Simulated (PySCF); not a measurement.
# C6H9BO2: runs on many settings, part 2 of 2

PySCF 2.14.0. Atoms count from 0.

## (6) Indirect couplings: mPW1PW91/def2-SVP

The job: settings as JSON, then the geometry in Å.

```
{"job": {"kind": "j", "xc": "mPW1PW91", "basis": "def2-SVP"}, "charge": 0, "multiplicity": 1}
C      3.873978     0.843388     0.562094
C      2.789454     0.443334     0.234730
B      1.406714    -0.059197    -0.187915
O      1.185205    -1.401860    -0.185582
C     -0.083085    -1.896770    -0.549338
C     -1.188030    -0.877690    -0.275279
C     -0.821935     0.454055    -0.938892
C     -1.807537     1.560977    -0.574758
O      0.475763     0.861482    -0.547185
H      4.823842     1.190538     0.850688
H     -0.246335    -2.814541     0.026654
H     -0.064598    -2.155935    -1.616779
H     -1.268196    -0.718659     0.802781
H     -2.141599    -1.243564    -0.654426
H     -0.813469     0.322804    -2.032952
H     -1.825459     1.703876     0.502877
H     -1.498206     2.493075    -1.039377
H     -2.805266     1.301006    -0.918517
```

With the program's defaults for keys left out, this is: mPW1PW91/def2-SVP indirect spin-spin coupling, non-relativistic, gas phase.

What it wrote:

```text
coarse grid: 15360 points
cycle   1  E = -408.7854151592  dE =  1.302e+00  |g| = 8.070e-01  |ddm| = 4.613e+00
cycle   2  E = -408.6780263490  dE =  1.074e-01  |g| = 1.107e+00  |ddm| = 1.749e+00
cycle   3  E = -408.9125967026  dE = -2.346e-01  |g| = 1.587e-01  |ddm| = 1.082e+00
cycle   4  E = -408.9173536618  dE = -4.757e-03  |g| = 7.975e-02  |ddm| = 1.745e-01
cycle   5  E = -408.9188260136  dE = -1.472e-03  |g| = 2.667e-02  |ddm| = 7.407e-02
cycle   6  E = -408.9190016801  dE = -1.757e-04  |g| = 3.802e-03  |ddm| = 2.447e-02
cycle   7  E = -408.9190048697  dE = -3.190e-06  |g| = 8.788e-04  |ddm| = 4.536e-03
final grid: 149224 points
cycle   8  E = -408.9950193147  dE = -4.018e-05  |g| = 7.745e-03  |ddm| = 3.221e-02
cycle   9  E = -408.9950097873  dE =  9.527e-06  |g| = 1.058e-02  |ddm| = 1.470e-02
cycle  10  E = -408.9950321266  dE = -2.234e-05  |g| = 9.315e-04  |ddm| = 8.595e-03
cycle  11  E = -408.9950323141  dE = -1.875e-07  |g| = 2.215e-04  |ddm| = 1.101e-03
cycle  12  E = -408.9950323208  dE = -6.712e-09  |g| = 1.371e-04  |ddm| = 2.891e-04
cycle  13  E = -408.9950323248  dE = -3.987e-09  |g| = 4.148e-05  |ddm| = 1.244e-04
cycle  14  E = -408.9950323252  dE = -4.120e-10  |g| = 1.533e-05  |ddm| = 4.610e-05
converged SCF energy = -408.9950323252

Indirect spin-spin couplings (Hz)
  i      j    bonds     total        FC       PSO       DSO        SD
  0 C    2 B    2     29.015    27.303     1.330    -0.101     0.483
  0 C    9 H    1    335.320   336.825    -1.992     0.487         -
  0 C   11 H    5      0.400     0.426     0.206    -0.232         -
  0 C   14 H    5      0.380     0.403     0.199    -0.222         -
  1 C    2 B    1    248.889   249.563    -1.315     0.390     0.251
  1 C    9 H    2     38.636    35.117     4.733    -1.214         -
  1 C   10 H    4     -0.693    -0.633     0.175    -0.235         -
  1 C   11 H    4     -1.184    -1.128     0.142    -0.198         -
  1 C   12 H    5      0.218     0.226     0.051    -0.059         -
  1 C   13 H    5      1.155     1.233     0.201    -0.279         -
  1 C   14 H    4     -1.119    -1.070     0.131    -0.180         -
  1 C   17 H    5      0.215     0.268     0.161    -0.214         -
  2 B    3 O    1    -35.274   -39.334     4.397    -0.204    -0.132
  2 B    4 C    2     -1.971    -1.854    -0.075    -0.020    -0.022
  2 B    5 C    3      8.471     8.576    -0.140     0.056    -0.021
  2 B    6 C    2     -1.959    -1.858    -0.074    -0.003    -0.024
  2 B    7 C    3      3.094     3.071     0.109    -0.088     0.001
  2 B    8 O    1    -35.783   -39.807     4.360    -0.210    -0.125
  2 B    9 H    3      6.772     6.676     0.431    -0.427     0.093
  2 B   10 H    3      4.176     4.326     0.455    -0.619     0.014
  2 B   11 H    3      1.080     1.229     0.113    -0.248    -0.014
  2 B   12 H    4     -0.291    -0.286    -0.164     0.168    -0.009
  2 B   13 H    4     -0.987    -0.732     0.262    -0.499    -0.017
  2 B   14 H    3      0.985     1.111     0.074    -0.187    -0.013
  2 B   15 H    4     -0.231    -0.212     0.133    -0.157     0.005
  2 B   17 H    4      1.189     1.306     0.323    -0.441     0.001
  3 O    9 H    4      1.419     1.309    -0.012     0.122         -
  3 O   10 H    2     -7.883    -7.334    -0.579     0.030         -
  3 O   11 H    2     -3.026    -2.460    -0.609     0.043         -
  3 O   12 H    3     -0.845    -0.663    -0.162    -0.019         -
  3 O   13 H    3     -3.680    -3.892    -0.029     0.241         -
  4 C   10 H    1    201.093   200.196    -0.124     1.021         -
  4 C   11 H    1    181.878   180.902    -0.091     1.067         -
  4 C   12 H    2     -7.666    -7.643    -0.053     0.030         -
  4 C   13 H    2     -4.693    -4.765     0.086    -0.013         -
  4 C   14 H    3      2.663     2.620    -0.096     0.140         -
  4 C   15 H    4     -0.248    -0.205     0.150    -0.193         -
  4 C   16 H    4      1.503     1.594     0.207    -0.299         -
  4 C   17 H    4      0.239     0.301     0.126    -0.188         -
  5 C    9 H    6     -0.156    -0.085     0.130    -0.200         -
  5 C   10 H    2     -4.842    -4.792     0.011    -0.061         -
  5 C   11 H    2     -4.930    -4.919     0.014    -0.024         -
  5 C   12 H    1    163.355   161.740     0.538     1.078         -
  5 C   13 H    1    172.573   170.974     0.596     1.003         -
  5 C   14 H    2     -3.850    -3.853    -0.030     0.033         -
  5 C   15 H    3      3.740     3.695    -0.063     0.107         -
  5 C   16 H    3      9.894    10.039     0.244    -0.389         -
  5 C   17 H    3      1.034     0.988    -0.044     0.090         -
  6 C    9 H    5     -0.157    -0.066     0.133    -0.224         -
  6 C   10 H    3      7.898     8.027     0.233    -0.362         -
  6 C   11 H    3      2.960     2.904    -0.087     0.143         -
  6 C   12 H    2     -7.992    -8.021    -0.087     0.115         -
  6 C   13 H    2     -5.195    -5.264     0.008     0.061         -
  6 C   14 H    1    183.713   182.647    -0.226     1.292         -
  6 C   15 H    2     -9.767    -9.749    -0.035     0.017         -
  6 C   16 H    2     -8.762    -8.739    -0.024     0.001         -
  6 C   17 H    2     -2.669    -2.752     0.073     0.010         -
  7 C   10 H    4      1.020     1.089     0.225    -0.294         -
  7 C   11 H    4     -0.322    -0.269     0.179    -0.232         -
  7 C   12 H    3      3.221     3.177    -0.063     0.107         -
  7 C   13 H    3      0.726     0.700     0.009     0.018         -
  7 C   14 H    2     -4.629    -4.574     0.027    -0.082         -
  7 C   15 H    1    168.222   166.718     0.750     0.754         -
  7 C   16 H    1    174.212   172.728     0.762     0.722         -
  7 C   17 H    1    163.621   162.032     0.873     0.716         -
  8 O    9 H    4      1.420     1.315    -0.012     0.117         -
  8 O   10 H    4      0.266     0.099    -0.055     0.222         -
  8 O   12 H    3     -1.047    -0.879    -0.134    -0.034         -
  8 O   13 H    3     -3.131    -3.342    -0.029     0.240         -
  8 O   14 H    2     -3.461    -2.972    -0.483    -0.006         -
  8 O   15 H    3     -1.997    -1.875    -0.059    -0.063         -
  8 O   16 H    3     -2.250    -2.146    -0.014    -0.090         -
  8 O   17 H    3    -12.777   -12.933    -0.066     0.222         -
  9 H   10 H    6     -0.364    -0.071     0.508    -0.800         -
  9 H   11 H    6     -0.496    -0.190     0.515    -0.821         -
  9 H   12 H    7     -0.243    -0.000     0.368    -0.611         -
  9 H   13 H    7     -0.284     0.021     0.568    -0.873         -
  9 H   14 H    6     -0.478    -0.180     0.499    -0.797         -
  9 H   15 H    7     -0.180     0.002     0.264    -0.446         -
  9 H   16 H    7     -0.175     0.003     0.259    -0.436         -
  9 H   17 H    7     -0.259    -0.015     0.470    -0.714         -
 10 H   11 H    2    -12.263   -11.849     1.527    -1.940         -
 10 H   12 H    3      3.196     3.121    -0.002     0.078         -
 10 H   13 H    3      0.864     0.958     0.333    -0.427         -
 10 H   14 H    4     -0.689    -0.215     1.026    -1.500         -
 10 H   15 H    5     -0.312    -0.080     0.607    -0.838         -
 10 H   16 H    5     -0.171     0.225     0.956    -1.352         -
 10 H   17 H    5     -0.280    -0.035     0.657    -0.902         -
 11 H   12 H    3      7.972     8.838     1.719    -2.586         -
 11 H   13 H    3      1.625     1.529     0.079     0.018         -
 11 H   14 H    4      0.228    -0.278    -1.074     1.579         -
 11 H   15 H    5     -0.301     0.048     0.863    -1.212         -
 11 H   16 H    5     -0.391    -0.117     0.688    -0.962         -
 11 H   17 H    5     -0.175    -0.018     0.414    -0.571         -
 12 H   13 H    2    -13.890   -13.565     1.572    -1.897         -
 12 H   14 H    3      6.873     7.735     1.689    -2.552         -
 12 H   15 H    4      0.256    -0.307    -1.199     1.762         -
 12 H   16 H    4     -0.695    -0.273     0.997    -1.420         -
 12 H   17 H    4     -0.295    -0.223     0.185    -0.257         -
 13 H   14 H    3      1.380     1.256     0.021     0.102         -
 13 H   15 H    4     -0.389    -0.232     0.366    -0.523         -
 13 H   16 H    4     -0.420     0.019     1.020    -1.459         -
 13 H   17 H    4      0.506     0.129    -0.856     1.233         -
 14 H   15 H    3      8.016     8.904     1.776    -2.663         -
 14 H   16 H    3      2.758     2.766     0.151    -0.159         -
 14 H   17 H    3      1.245     1.229     0.156    -0.139         -
 15 H   16 H    2    -13.688   -13.241     1.936    -2.384         -
 15 H   17 H    2    -13.438   -12.941     1.996    -2.493         -
 16 H   17 H    2    -13.534   -13.003     2.058    -2.590         -
```

Run time: 95 s. Hardware: 1 thread, shared host.

This basis has no tight s functions, so the Fermi-contact terms are rough.

Couplings of 1 Hz or more, nine at most for each number of bonds, with means over like pairs (isotopes 11B, 13C, 1H, 17O):

| pair | bonds | J (Hz) | Fermi contact (Hz) | dihedral (°) |
| --- | --- | --- | --- | --- |
| C0–H9 | 1 | 335.3 | 336.8 | – |
| C1–B2 | 1 | 248.9 | 249.6 | – |
| C4–H10 | 1 | 201.1 | 200.2 | – |
| C6–H14 | 1 | 183.7 | 182.6 | – |
| C4–H11 | 1 | 181.9 | 180.9 | – |
| C5–H13 | 1 | 172.6 | 171.0 | – |
| C7–H15 | 1 | 168.7 | 167.2 | – |
| C5–H12 | 1 | 163.4 | 161.7 | – |
| B2–O8 | 1 | -35.8 | -39.8 | – |
| C1–H9 | 2 | 38.6 | 35.1 | – |
| C0–B2 | 2 | 29.0 | 27.3 | – |
| H12–H13 | 2 | -13.9 | -13.6 | – |
| H15–H16 | 2 | -13.6 | -13.1 | – |
| H10–H11 | 2 | -12.3 | -11.8 | – |
| C6–H12 | 2 | -8.0 | -8.0 | – |
| O3–H10 | 2 | -7.9 | -7.3 | – |
| C4–H12 | 2 | -7.7 | -7.6 | – |
| C6–H15 | 2 | -7.1 | -7.1 | – |
| B2–C5 | 3 | 8.5 | 8.6 | – |
| H11–H12 | 3 | 8.0 | 8.8 | 174 |
| C6–H10 | 3 | 7.9 | 8.0 | 172 |
| H12–H14 | 3 | 6.9 | 7.7 | -176 |
| B2–H9 | 3 | 6.8 | 6.7 | – |
| O8–H15 | 3 | -5.7 | -5.7 | – |
| C5–H15 | 3 | 4.9 | 4.9 | – |
| B2–H10 | 3 | 4.2 | 4.3 | -148 |
| H14–H15 | 3 | 4.0 | 4.3 | – |
| O8–H9 | 4 | 1.4 | 1.3 | – |
| O3–H9 | 4 | 1.4 | 1.3 | – |
| C1–H11 | 4 | -1.2 | -1.1 | – |
| C1–H14 | 4 | -1.1 | -1.1 | – |
| C7–H10 | 4 | 1.0 | 1.1 | – |

The spin-dipole term was solved for some atoms only; pairs without it lack that part.

The response was solved for the nuclei of B, H alone, so couplings that need other nuclei can be missing.

Quadrupole couplings from the field gradients of the same density:

| atom | isotope | eQq/h (MHz) | η |
| --- | --- | --- | --- |
| O3 | 17O | -8.663 | 0.09 |
| O8 | 17O | -8.477 | 0.07 |
| B2 | 11B | 2.602 | 0.35 |

Shifts (PBE0/pcSseg-1, unscaled) and these couplings together give the proton spectrum at 500 MHz below. Couplings to quadrupolar nuclei are left out.

1H NMR δ 4.34 (m, 1H), 4.28 (m, 1H), 4.21 (m, 1H), 1.62 (m, 1H), 1.61 (s, 1H), 1.54 (m, 1H), 1.34 (d, J = 4.0 Hz, 3H).

## (7) Side by side: NMR shifts

Isotropic shieldings (ppm) of some atoms, chosen among heavy atoms and hydrogens apart, with basis size and wall time:

| run | C0 | C1 | C4 | H14 | H9 | O8 | O3 | functions | time |
| --- | --- | --- | --- | --- | --- | --- | --- | --- | --- |
| PBE0/pcSseg-1 | 93.8 | 97.4 | 121.0 | 27.51 | 30.11 | 179.9 | 207.6 | 198 | 1.7 min |
| PBE0/6-31++G** in chloroform | 114.2 | 117.0 | 135.0 | 27.29 | 29.62 | 199.3 | 225.1 | 216 | 2 min |

## (8) Results

This closing draws on all 2 parts.

```
                                                              quantity                                            value
                                13C shifts against TMS (PBE0/pcSseg-1)           93.1, 89.5, 71.4, 65.9, 38.9, 26.0 ppm
1H shifts against TMS (PBE0/pcSseg-1, means over atoms taken as alike)     4.34, 4.28, 4.21, 1.62, 1.61, 1.54, 1.34 ppm
                           11B shifts against BF3·OEt2 (PBE0/pcSseg-1)                                         16.8 ppm
                                17O shifts against H2O (PBE0/pcSseg-1)                                 156.2, 128.5 ppm
                                       lowest singlet (PBE0/def2-SVPD)                      5.71 eV (217 nm), f = 0.000
                              brightest single state of those computed                      state 2, 6.33 eV, f = 0.093
                                                        lowest triplet                                          4.80 eV
                     largest coupling of the table (mPW1PW91/def2-SVP)                          1J(C,H) C0–H9, 335.3 Hz
                                          range of the shielding of C0                                93.8 to 114.2 ppm
                                         property runs in this session  5, of which 1 failed and 0 gave unsound results
```

In words: Single values in the summary come from the first run of each kind that ended normally (PBE0/pcSseg-1; PBE0/def2-SVPD; mPW1PW91/def2-SVP), which need not be the best level. At PBE0/pcSseg-1: The widest tensor belongs to C1: span 295 ppm, with a paramagnetic part of -160 ppm. The first singlet state (HOMO→LUMO 0.67, HOMO−1→LUMO 0.28) lies at 5.71 eV and is dark; of the 6 states computed, the strongest absorption comes from state 2 at 6.33 eV (the last state computed is bright too, and its partners may lie past the list). The lowest triplet lies 0.91 eV below the lowest singlet (triplets in Tamm-Dancoff, singlets in full TDDFT). Of the pairs tabulated at mPW1PW91/def2-SVP, C0–H9 couples most strongly (335.3 Hz; Fermi contact 336.8 Hz). Couplings across rotatable bonds belong to this one conformer; where others are populated, the observed values are averages. Across the 2 runs the shielding of C0 moves most, between 93.8 (PBE0/pcSseg-1) and 114.2 ppm (PBE0/6-31++G** in chloroform). Couplings from bases without tight functions are rough.
